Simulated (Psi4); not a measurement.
**ZnH2S (SMILES [SH][ZnH]) at MN15/cc-pVTZ (sweep point 5)**

Aim: the vertical ionisation energy of ZnH2S at MN15/cc-pVTZ (sweep point 5), from 2 runs. 

Program for the calculation: Psi4 1.11.

4 further runs of the same task are left out: 4 set aside as unsound or not needed.

### Step 1. The molecule

ZnH2S has 4 atoms, charge 0, and is taken as a singlet. SMILES: `[SH][ZnH]`. The shape is that of a PBE0-D4/def2-TZVP optimisation.

Bond lengths: S1–Zn2 2.172 Å, S1–H3 1.345 Å, Zn2–H4 1.532 Å. Angles: S1–Zn2–H4 179.1°, Zn2–S1–H3 92.7°.

### Step 2. The energy at MN15/cc-pVTZ (sweep point 5)

calc.inp

```
memory 1600 MB

molecule molecule1 {
  0 1
  S     -0.14909939    -2.77562973     0.58373640
  Zn    -0.64364072     1.06504964    -0.77856716
  H      1.92581989    -2.16335847     1.91769407
  H     -1.02801101     3.75998807    -1.76122475
  units bohr
  symmetry c1
}

set globals {
  basis cc-pVTZ
  puream true
  scf_type pk
  dft_radial_points 99
  dft_spherical_points 590
  d_convergence 1e-06
  e_convergence 1e-06
}

e, wfn = energy("mn15", return_wfn=True)
print_variables()
```

Launch:

```
$ psi4 -n 1 calc.inp calc.out
```

calc.out:

```text
[...]
  Running in c1 symmetry.
[...]
  Nuclear repulsion =  142.095423634156958
[...]
  Multiplicity = 1
[...]
  Nalpha       = 24
  Nbeta        = 24
[...]
    Number of basis functions: 130
[...]
   @RKS iter   1: -2176.06447865202063   -1.47013e-01   3.61822e-02 ADIIS/DIIS
[...]
   @RKS iter  10: -2179.06850479470313   -4.86020e-08   9.70608e-07 DIIS
[...]
    Orbital Energies [Eh]
    ---------------------
    Doubly Occupied:
       1A   -344.861197     2A    -87.847113     3A    -41.225379
       4A    -36.883316     5A    -36.881660     6A    -36.880937
       7A     -7.703075     8A     -5.901167     9A     -5.895439
      10A     -5.890562    11A     -4.647826    12A     -3.232044
      13A     -3.230414    14A     -3.222875    15A     -0.745868
      16A     -0.603030    17A     -0.602507    18A     -0.601419
      19A     -0.597275    20A     -0.596183    21A     -0.431801
      22A     -0.386057    23A     -0.329227    24A     -0.296084
[...]
  @RKS Final Energy: -2179.06850479470313
   => Energetics <=
    Nuclear Repulsion Energy =            142.0954236341569583
    One-Electron Energy =               -3316.5562187036139221
    Two-Electron Energy =                1051.2509830595688527
    DFT Exchange-Correlation Energy =     -55.8586927848148562
    Empirical Dispersion Energy =           0.0000000000000000
    VV10 Nonlocal Energy =                  0.0000000000000000
    Total Energy =                      -2179.0685047947031308
[...]
 Multipole Moments:
 ------------------------------------------------------------------------------------
     Multipole            Electronic (a.u.)      Nuclear  (a.u.)        Total (a.u.)
 ------------------------------------------------------------------------------------
 L = 1.  Multiply by 2.5417464519 to convert [e a0] to [Debye]
 Dipole X            :         -1.0810175            1.2672240            0.1862065
 Dipole Y            :          1.9798620           -1.5254822            0.4543798
 Dipole Z            :         -1.2973258            1.3123578            0.0150321
 Magnitude           :                                                    0.4912838
[...]
```

It took 2.1 min on 1 thread of Intel Xeon 6975P-C (Granite Rapids), shared host; peak memory 1.9 GiB.

### Step 3. The doublet cation

calc.in

```
memory 1600 mb

molecule m {
  1 2
  S     -0.14909939    -2.77562973     0.58373640
  Zn    -0.64364072     1.06504964    -0.77856716
  H      1.92581989    -2.16335847     1.91769407
  H     -1.02801101     3.75998807    -1.76122475
  units bohr
  symmetry c1
}

set {
  reference            uks
  puream               true
  scf_type             pk
  dft_radial_points    99
  dft_spherical_points 590
  d_convergence        1e-06
  e_convergence        1e-06
  maxiter              100
}

e, wfn = energy("mn15/cc-pVTZ", return_wfn=True)
print_variables()
```

Launch:

```
$ psi4 calc.in calc.out -n 1
```

calc.out:

```text
[...]
  Running in c1 symmetry.
[...]
  Nuclear repulsion =  142.095423634156958
[...]
  Multiplicity = 2
[...]
  Nalpha       = 24
  Nbeta        = 23
[...]
    Number of basis functions: 130
[...]
   @UKS iter   1: -2175.74258825715651    1.74877e-01   3.60198e-02 ADIIS/DIIS
[...]
   @UKS iter  13: -2178.70787268040158   -1.80698e-08   3.06236e-07 DIIS
[...]
   @S^2 Observed:                7.540316251E-01
[...]
    Orbital Energies [Eh]
    ---------------------
    Alpha Occupied:
       1A   -345.089325     2A    -88.194732     3A    -41.452912
       4A    -37.111380     5A    -37.109077     6A    -37.108674
       7A     -8.046386     8A     -6.248584     9A     -6.238394
      10A     -6.231069    11A     -4.876036    12A     -3.459030
      13A     -3.458463    14A     -3.452015    15A     -1.071087
      16A     -0.836425    17A     -0.829258    18A     -0.829207
      19A     -0.827545    20A     -0.826963    21A     -0.728141
      22A     -0.651799    23A     -0.631790    24A     -0.551660
    Alpha Virtual:
      25A     -0.210178    26A     -0.198879    27A     -0.196048
[...]
  @UKS Final Energy: -2178.70787268040158
   => Energetics <=
    Nuclear Repulsion Energy =            142.0954236341569583
    One-Electron Energy =               -3303.9588119157660913
    Two-Electron Energy =                1038.8422828078080329
    DFT Exchange-Correlation Energy =     -55.6867672066005426
    Empirical Dispersion Energy =           0.0000000000000000
    VV10 Nonlocal Energy =                  0.0000000000000000
    Total Energy =                      -2178.7078726804015787
[...]
 Multipole Moments:
 ------------------------------------------------------------------------------------
     Multipole            Electronic (a.u.)      Nuclear  (a.u.)        Total (a.u.)
 ------------------------------------------------------------------------------------
 L = 1.  Multiply by 2.5417464519 to convert [e a0] to [Debye]
 Dipole X            :         -0.7593790            1.2672240            0.5078450
 Dipole Y            :          0.5609255           -1.5254822           -0.9645567
 Dipole Z            :         -0.6939739            1.3123578            0.6183839
 Magnitude           :                                                    1.2532656
[...]
```

Run time: 2.7 min. Hardware: 1 thread of Intel Xeon 6975P-C (Granite Rapids), shared host; peak memory 1.9 GiB.

### Step 4. What came out

Level: MN15/cc-pVTZ (sweep point 5).

| quantity | value |
| --- | --- |
| singlet ZnH2S: total energy | -2179.06850 Eh |
| singlet ZnH2S: dipole moment | 1.25 D |
| singlet ZnH2S: HOMO energy | -8.06 eV |
| singlet ZnH2S: LUMO energy | -0.30 eV |
| singlet ZnH2S: HOMO–LUMO gap | 7.76 eV |
| doublet cation: total energy | -2178.70787 Eh |
| doublet cation: HOMO energy (highest over α and β) | -14.95 eV |
| doublet cation: LUMO energy (lowest over α and β) | -11.32 eV |
| doublet cation: ⟨S²⟩ | 0.754 |
| vertical ionisation energy (to the doublet cation) | 9.813 eV |

What this shows: The vertical ionisation energy comes to 9.81 eV (947 kJ/mol). −ε(HOMO) before ionisation, 8.06 eV, is 1.76 eV below this ionisation energy.
